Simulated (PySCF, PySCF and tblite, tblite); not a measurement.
# 2-chloro-6-methylphenol (C7H7ClO): a path driven as rotation about a bond, and NMR exchange

Aim: the barrier and rate of rotation about a bond in 2-chloro-6-methylphenol (C7H7ClO) (`Cc1cccc(Cl)c1O`), and what it does to NMR lines.

Programs: PySCF 2.14.0 with density-fitted response routines of our own, and tblite 0.8.0. All values are computed, except where a source is named. Atoms count from 0 throughout.

### 1 The molecule as given

16 atoms, charge 0, multiplicity 1; geometry from: force field or distance geometry start.

Bonds of the start (Å): C0–C1 1.49, C0–H10 1.10, C0–H11 1.11, C0–H9 1.09, C1–C2 1.41, C1–C7 1.41, C2–C3 1.39, C2–H12 1.10, C3–C4 1.38, C3–H13 1.09, C4–C5 1.40, C4–H14 1.09, C5–C7 1.39, C5–Cl6 1.73, C7–O8 1.38, O8–H15 0.97.

### 2 GFN2-xTB relaxation, start minimum

What the job is given:

```
{"job": {"xc": "GFN2-xTB", "basis": "xTB", "kind": "relax"}, "charge": 0, "multiplicity": 1}
C     -1.316400    -0.074400    -1.046100
C     -0.411300     0.927500    -0.404400
C     -0.728100     1.424400     0.877500
C      0.085900     2.361600     1.508200
C      1.255600     2.789000     0.907400
C      1.597200     2.300200    -0.362400
Cl     3.063300     2.873900    -1.090100
C      0.782200     1.375200    -1.003000
O      1.159100     0.912700    -2.242800
H     -0.801100    -1.014600    -1.220900
H     -1.704400     0.322800    -1.995500
H     -2.195500    -0.298300    -0.412600
H     -1.651800     1.102800     1.386000
H     -0.180400     2.733800     2.495800
H      1.892100     3.520200     1.405300
H      0.501500     0.283800    -2.569300
```

Run with:

```sh
OMP_NUM_THREADS=1 python ens_run.py task.json out
```

One launch serves the whole session.

The log of the run:

```text
step      E/eV     max force
  0    -739.31631    1.579
  1    -739.36202    0.603
  2    -739.37648    0.301
  3    -739.38720    0.226
  4    -739.39049    0.177
  5    -739.39301    0.130
  6    -739.39490    0.134
  7    -739.39673    0.121
  8    -739.39772    0.090
  9    -739.39812    0.052
 10    -739.39837    0.050
 11    -739.39865    0.051
 12    -739.39893    0.041
 13    -739.39913    0.030
 14    -739.39924    0.021
 15    -739.39935    0.028
 16    -739.39945    0.028
 17    -739.39953    0.020
 18    -739.39959    0.017
 19    -739.39963    0.017
 20    -739.39968    0.020
 21    -739.39972    0.014
 22    -739.39975    0.014
 23    -739.39976    0.010
 24    -739.39978    0.007
 25    -739.39978    0.005
 26    -739.39978    0.004
 27    -739.39978    0.004
 28    -739.39979    0.004
 29    -739.39979    0.003
 30    -739.39979    0.002
```

Gain 0.083 eV; displacement 0.03 Å root mean square.

### 3 Relaxed scan, rotation

What the job is given:

```
{"job": {"xc": "GFN2-xTB", "basis": "xTB", "coordinate": [["t", [5, 7, 8, 15], 0.5], ["t", [1, 7, 8, 15], 0.5]], "kind": "drive"}, "charge": 0, "multiplicity": 1}
C     -1.302863    -0.063549    -1.053514
C     -0.412397     0.934502    -0.366123
C     -0.732506     1.438079     0.885852
C      0.084503     2.356461     1.520180
C      1.245223     2.789328     0.905271
C      1.577211     2.295803    -0.343051
Cl     3.021573     2.822236    -1.129380
C      0.760725     1.368830    -0.991816
O      1.142506     0.922961    -2.215436
H     -0.773280    -0.999433    -1.240878
H     -1.669237     0.326596    -2.004831
H     -2.163955    -0.286151    -0.429791
H     -1.638008     1.102530     1.369214
H     -0.181726     2.736538     2.493840
H      1.895339     3.504660     1.382282
H      0.494796     0.291037    -2.548748
```

The log of the run:

```text
point  coordinate     E/eV
  0    104.700     -739.38635
  1    119.500     -739.35154
  2    134.500     -739.30149
  3    149.500     -739.25190
  4    164.700     -739.21470
  5    180.000     -739.20600
  6    195.300     -739.23452
  7    210.600     -739.29592
  8    225.700     -739.37689
  9    240.600     -739.45819
 10    255.300     -739.51773
 11    269.900     -739.54085
```

The highest point is number 5, 4.2 kcal/mol above the first.

### 4 Nudged elastic band, leg 1

The job, as its differences from that of step 3:

```diff
@@ -1,2 +1,2 @@
-{"job": {"xc": "GFN2-xTB", "basis": "xTB", "coordinate": [["t", [5, 7, 8, 15], 0.5], ["t", [1, 7, 8, 15], 0.5]], "kind": "drive"}, "charge": 0, "multiplicity": 1}
+{"job": {"xc": "GFN2-xTB", "basis": "xTB", "kind": "neb"}, "charge": 0, "multiplicity": 1}
 C     -1.302863    -0.063549    -1.053514
```

The log of the run:

```text
image   E - E0 / eV
  0       0.0000
  1       0.0402
  2       0.1414
  3       0.1938
  4       0.0919
  5      -0.0755
  6      -0.1416
```

The highest point is number 3, 4.5 kcal/mol above the first.

### 5 Saddle search, leg 1

What the job is given:

```
{"job": {"xc": "GFN2-xTB", "basis": "xTB", "kind": "saddle"}, "charge": 0, "multiplicity": 1}
C     -1.409062    -1.484378    -0.738245
C     -0.527619    -0.472656    -0.075843
C     -0.854312     0.105503     1.142156
C     -0.024724     1.044897     1.728960
C      1.145159     1.428434     1.101203
C      1.482564     0.856424    -0.114179
Cl     2.933925     1.337222    -0.922315
C      0.661756    -0.099324    -0.708036
O      1.039086    -0.716529    -1.878982
H     -0.831246    -2.372137    -0.988475
H     -1.811566    -1.080718    -1.667560
H     -2.236265    -1.764306    -0.093171
H     -1.768207    -0.186974     1.635830
H     -0.292893     1.479445     2.679722
H      1.797189     2.166065     1.541537
H      0.696216    -0.240966    -2.642601
```

The log of the run:

```text
step      E/eV     max force
  0    -739.20599   0.0506
  1    -739.20632   0.1520
  2    -739.20642   0.0403
  3    -739.20700   0.0675
  4    -739.20737   0.0762
  5    -739.20766   0.0105
  6    -739.20775   0.0582
  7    -739.20781   0.0134
  8    -739.20787   0.0272
  9    -739.20790   0.0014
lowest wavenumbers (cm-1): -422.1 81.0 115.9 200.8 203.5 264.4
```

Point group C1; 1 imaginary mode, 422i cm⁻¹, carried by H15. Steps downhill from it reached both ends.

### 6 Shieldings, start: PBE0/pcSseg-1

What the job is given:

```
{"job": {"kind": "nmr", "xc": "PBE0", "basis": "pcSseg-1", "pop": false}, "charge": 0, "multiplicity": 1}
C     -1.302863    -0.063549    -1.053514
C     -0.412397     0.934502    -0.366123
C     -0.732506     1.438079     0.885852
C      0.084503     2.356461     1.520180
C      1.245223     2.789328     0.905271
C      1.577211     2.295803    -0.343051
Cl     3.021573     2.822236    -1.129380
C      0.760725     1.368830    -0.991816
O      1.142506     0.922961    -2.215436
H     -0.773280    -0.999433    -1.240878
H     -1.669237     0.326596    -2.004831
H     -2.163955    -0.286151    -0.429791
H     -1.638008     1.102530     1.369214
H     -0.181726     2.736538     2.493840
H      1.895339     3.504660     1.382282
H      0.494796     0.291037    -2.548748
```

The log of the run:

```text
coarse grid: 14656 points
cycle   1  E = -805.6280148768  dE =  1.650e+00  |g| = 6.221e-01  |ddm| = 4.149e+00
cycle   2  E = -805.5698299420  dE =  5.818e-02  |g| = 8.445e-01  |ddm| = 1.700e+00
cycle   3  E = -805.7053241596  dE = -1.355e-01  |g| = 1.194e-01  |ddm| = 1.068e+00
cycle   4  E = -805.7084702381  dE = -3.146e-03  |g| = 3.862e-02  |ddm| = 1.776e-01
cycle   5  E = -805.7087993998  dE = -3.292e-04  |g| = 1.583e-02  |ddm| = 6.561e-02
cycle   6  E = -805.7088531971  dE = -5.380e-05  |g| = 4.415e-03  |ddm| = 2.128e-02
cycle   7  E = -805.7088577356  dE = -4.539e-06  |g| = 1.449e-03  |ddm| = 6.636e-03
final grid: 139016 points
cycle   8  E = -805.7710962699  dE = -3.373e-05  |g| = 1.099e-02  |ddm| = 5.009e-02
cycle   9  E = -805.7710662722  dE =  3.000e-05  |g| = 1.621e-02  |ddm| = 3.049e-02
cycle  10  E = -805.7711228777  dE = -5.661e-05  |g| = 1.827e-03  |ddm| = 1.978e-02
cycle  11  E = -805.7711235479  dE = -6.702e-07  |g| = 3.770e-04  |ddm| = 2.289e-03
cycle  12  E = -805.7711235739  dE = -2.599e-08  |g| = 1.738e-04  |ddm| = 6.403e-04
cycle  13  E = -805.7711235814  dE = -7.508e-09  |g| = 4.088e-05  |ddm| = 2.171e-04
cycle  14  E = -805.7711235818  dE = -4.084e-10  |g| = 9.354e-06  |ddm| = 5.505e-05
converged SCF energy = -805.7711235818

GIAO shielding tensors (ppm)
atom      isotropic    diamagn.    paramagn.     s11        s22        s33       span
  0 C      169.268     248.003     -78.736    158.342    160.791    188.671     30.329
  1 C       61.585     265.367    -203.782    -18.940     38.777    164.919    183.859
  2 C       53.437     250.243    -196.806    -47.527     51.279    156.560    204.087
  3 C       61.933     254.791    -192.858    -42.220     52.764    175.255    217.474
  4 C       51.544     249.518    -197.974    -45.804     45.804    154.631    200.435
  5 C       55.934     255.675    -199.741    -18.286     62.331    123.757    142.043
  6 Cl     762.173    1143.612    -381.438    579.652    734.493    972.375    392.723
  7 C       28.817     247.273    -218.456    -52.496     19.440    119.507    172.003
  8 O      213.006     385.579    -172.573    165.948    206.736    266.334    100.386
  9 H       29.447      31.742      -2.295     24.739     27.938     35.665     10.926
 10 H       29.447      29.405       0.042     24.735     27.947     35.660     10.925
 11 H       29.296      31.018      -1.722     23.878     28.510     35.500     11.621
 12 H       24.480      32.785      -8.305     20.593     24.559     28.287      7.694
 13 H       24.690      29.872      -5.183     21.080     26.114     26.876      5.796
 14 H       24.186      29.803      -5.617     19.845     23.940     28.774      8.929
 15 H       26.945      33.094      -6.149     16.997     27.327     36.512     19.516
```

It took 27 s on 1 thread of INTEL XEON PLATINUM 8581C at 2.10GHz, shared host; peak memory 0.87 GiB.

In short: HOMO -6.63 eV, LUMO -0.37 eV; dipole 3.31 D.

(Part 1 of 2 ends here.)

Hardware used for the timed runs behind this: one thread of Intel Xeon Platinum 8581C. The machines were shared with other jobs.
